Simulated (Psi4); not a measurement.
# InSiH3ClO (SMILES [SiH3][O][In][Cl]): UTPSSh/def2-SVP (core potential)

Aim: the vertical doublet–quartet gap of InSiH3ClO at UTPSSh/def2-SVP (core potential), from 2 runs. 

The results are computed with Psi4 1.11.

2 further runs of the same task are left out: 2 set aside as unsound or not needed. Runs told in other sessions of the task aren't counted.

## (1) The system as given

InSiH3ClO has 7 atoms, charge 0, and is taken as a doublet. As SMILES, `[SiH3][O][In][Cl]`. Geometry: relaxed at PBE0-D4/def2-TZVP. This is one conformer, not always the lowest.

Bond lengths: Si1–O2 1.634 Å, O2–In3 1.993 Å, In3–Cl4 2.351 Å, Si1–H5 1.491 Å, Si1–H6 1.486 Å, Si1–H7 1.491 Å. Angles: Si1–O2–In3 137.3°, O2–In3–Cl4 115.6°, O2–Si1–H5 111.6°, O2–Si1–H6 108.5°, O2–Si1–H7 111.6°, H5–Si1–H6 108.8°, H5–Si1–H7 107.5°, H6–Si1–H7 108.8°.

## (2) Energy and gradient at UTPSSh/def2-SVP (core potential)

Input file job.py:

```python
import psi4

psi4.set_memory('2200 MB')
psi4.set_num_threads(1)
psi4.set_output_file('run.log', False)

m = psi4.geometry("""
0 2
Si     0.016600     1.144600     0.460800
O      0.203700    -0.441600     0.114500
In    -0.437600    -1.723300    -1.270600
Cl     0.330700    -3.933200    -1.041200
H      0.496200     2.009500    -0.655300
H      0.803700     1.457800     1.681900
H     -1.413400     1.486100     0.709900
units angstrom
symmetry c1
no_reorient
no_com
""")

options = {'basis': 'def2-SVP', 'reference': 'uks', 'puream': True, 'e_convergence': 1e-09, 'd_convergence': 1e-08, 'scf_type': 'pk', 'dft_radial_points': 99, 'dft_spherical_points': 590, 'maxiter': 100}
psi4.set_options(options)

e, wfn = psi4.gradient("TPSSH", return_wfn=True)
print('gradient / Eh bohr^-1')
print(e.np.round(6))
print(f'energy = {wfn.energy():.10f} Eh')
```

On the command line:

```console
$ python job.py
```

run.log:

```text
[...]
    !!!  WARNING: ECP capability is in beta. Please check occupations closely.  !!!
[...]
  Running in c1 symmetry.
[...]
  Nuclear repulsion =  283.742748487817153
[...]
  Multiplicity = 2
[...]
  Nalpha       = 32
  Nbeta        = 31
[...]
    Number of basis functions: 91
[...]
   @UKS iter   1: -1016.29606553555777   -9.41595e-01   9.11596e-03 ADIIS/DIIS
[...]
   @UKS iter  14: -1016.60219967846035   -1.13687e-12   2.54356e-09 DIIS
[...]
   @S^2 Observed:                7.533033894E-01
[...]
  @UKS Final Energy: -1016.60219967846035
   => Energetics <=
    Nuclear Repulsion Energy =            283.7427484878171526
    One-Electron Energy =               -2042.7745104769164755
    Two-Electron Energy =                 810.7795065986049394
    DFT Exchange-Correlation Energy =     -68.3499442879659824
    Empirical Dispersion Energy =           0.0000000000000000
    VV10 Nonlocal Energy =                  0.0000000000000000
    Total Energy =                      -1016.6021996784603516
  UHF NO Occupations:
  HONO-2 :   30  A 1.9997508
  HONO-1 :   31  A 1.9990328
[...]
 Multipole Moments:
 ------------------------------------------------------------------------------------
     Multipole            Electronic (a.u.)      Nuclear  (a.u.)        Total (a.u.)
 ------------------------------------------------------------------------------------
 L = 1.  Multiply by 2.5417464519 to convert [e a0] to [Debye]
 Dipole X            :          2.8719635           -3.4377898           -0.5658262
 Dipole Y            :        162.2095786         -161.7769970            0.4325816
 Dipole Z            :         66.0431243          -66.6682149           -0.6250906
 Magnitude           :                                                    0.9476415
[...]
  -Total Gradient:
     Atom            X                  Y                   Z
    ------   -----------------  -----------------  -----------------
       1        0.001780276529    -0.016305611190    -0.003732106776
       2       -0.005783791373     0.010510381446    -0.004042945586
       3        0.007167579897    -0.000868537905     0.009681481055
       4       -0.003376570190     0.009508926262    -0.001084882193
       5       -0.000322274769    -0.001230927252     0.000346563522
       6       -0.000348387578    -0.000696182328    -0.000751812042
       7        0.000843650179    -0.000925954919    -0.000474844199
[...]
```

Standard output:

```text
gradient / Eh bohr^-1
[[ 0.00178  -0.016306 -0.003732]
 [-0.005784  0.01051  -0.004043]
 [ 0.007168 -0.000869  0.009681]
 [-0.003377  0.009509 -0.001085]
 [-0.000322 -0.001231  0.000347]
 [-0.000348 -0.000696 -0.000752]
 [ 0.000844 -0.000926 -0.000475]]
energy = -1016.6021996785 Eh
```

Run time: 44 s. Hardware: 1 thread of Intel Xeon 6975P-C (Granite Rapids), shared host; peak memory 1.3 GiB.

## (3) The quartet: the energy at UTPSSh/def2-SVP (core potential)

Input file job.in:

```
memory 2200 MB

molecule m {
  0 4
  Si
  O 1 1.634307
  In 2 1.993119 1 137.26934
  Cl 3 2.350865 2 115.56496 1 -179.94052
  H 1 1.491223 2 111.56215 3 -60.19969
  H 1 1.486172 5 108.80765 2 119.72306
  H 1 1.491165 6 108.80649 5 -116.83845
  symmetry c1
}

set {
  reference            uks
  puream               true
  e_convergence        1e-09
  d_convergence        1e-08
  scf_type             pk
  dft_radial_points    99
  dft_spherical_points 590
  maxiter              100
}

E, wfn = energy('tpssh/def2-SVP', return_wfn=True)
oeprop(wfn, 'WIBERG_LOWDIN_INDICES', 'MAYER_INDICES', 'DIPOLE', title='TPSSH')
```

On the command line:

```console
$ psi4 job.in job.out -n 1
```

job.out:

```text
[...]
    !!!  WARNING: ECP capability is in beta. Please check occupations closely.  !!!
[...]
  Running in c1 symmetry.
[...]
  Nuclear repulsion =  283.742764124142354
[...]
  Multiplicity = 4
[...]
  Nalpha       = 33
  Nbeta        = 30
[...]
    Number of basis functions: 91
[...]
   @UKS iter   1: -1016.01386939040890   -7.11215e-01   9.54096e-03 DIIS/ADIIS
[...]
   @UKS iter  27: -1016.41392911276841   -9.54969e-12   6.57534e-09 DIIS
[...]
   @S^2 Observed:                3.756241840E+00
[...]
    Orbital Energies [Eh]
    ---------------------
    Alpha Occupied:
       1A   -101.375691     2A    -66.034489     3A    -19.135013
       4A     -9.400877     5A     -7.154543     6A     -7.151758
       7A     -7.145371     8A     -5.274891     9A     -4.602580
      10A     -3.627957    11A     -3.625451    12A     -3.624478
      13A     -3.019970    14A     -3.018606    15A     -3.013377
      16A     -1.002988    17A     -0.819707    18A     -0.735633
      19A     -0.731012    20A     -0.727883    21A     -0.726376
      22A     -0.721649    23A     -0.558699    24A     -0.466011
      25A     -0.433602    26A     -0.410562    27A     -0.387729
      28A     -0.359608    29A     -0.349696    30A     -0.343584
      31A     -0.327567    32A     -0.233281    33A     -0.104883
[...]
  @UKS Final Energy: -1016.41392911276841
   => Energetics <=
    Nuclear Repulsion Energy =            283.7427641241423544
    One-Electron Energy =               -2041.5632338902344145
    Two-Electron Energy =                 809.6779441937648016
    DFT Exchange-Correlation Energy =     -68.2714035404410851
    Empirical Dispersion Energy =           0.0000000000000000
    VV10 Nonlocal Energy =                  0.0000000000000000
    Total Energy =                      -1016.4139291127684146
  UHF NO Occupations:
  HONO-2 :   31  A 1.0000000
  HONO-1 :   32  A 1.0000000
[...]
 Multipole Moments:
 ------------------------------------------------------------------------------------
     Multipole            Electronic (a.u.)      Nuclear  (a.u.)        Total (a.u.)
 ------------------------------------------------------------------------------------
 L = 1.  Multiply by 2.5417464519 to convert [e a0] to [Debye]
 Dipole X            :          0.0247609           -0.0242448            0.0005161
 Dipole Y            :        -34.8845789           35.0371394            0.1525605
 Dipole Z            :         26.2116953          -27.4518571           -1.2401618
 Magnitude           :                                                    1.2495104
[...]
```

Wall time 69 s (1 thread of Intel Xeon 6975P-C (Granite Rapids), shared host); peak memory 1.3 GiB.

## (4) Results

At UTPSSh/def2-SVP (core potential):

| quantity | value |
| --- | --- |
| doublet: total energy | -1016.60220 Eh |
| doublet: dipole moment | 2.41 D |
| doublet: HOMO energy (highest over α and β) | -6.38 eV |
| doublet: LUMO energy (lowest over α and β) | -4.64 eV |
| doublet: ⟨S²⟩ | 0.753 |
| doublet: largest force on an atom | 0.865 eV/Å |
| quartet: total energy | -1016.41393 Eh |
| quartet: dipole moment | 3.18 D |
| quartet: HOMO energy (highest over α and β) | -2.85 eV |
| quartet: ⟨S²⟩ | 3.756 |
| vertical energy of the quartet above the doublet | 5.123 eV |

In words: At this shape the quartet lies 5.12 eV (494 kJ/mol) above the doublet. The largest force (doublet) is 0.87 eV/Å: the shape isn't a stationary point for this species at this level.
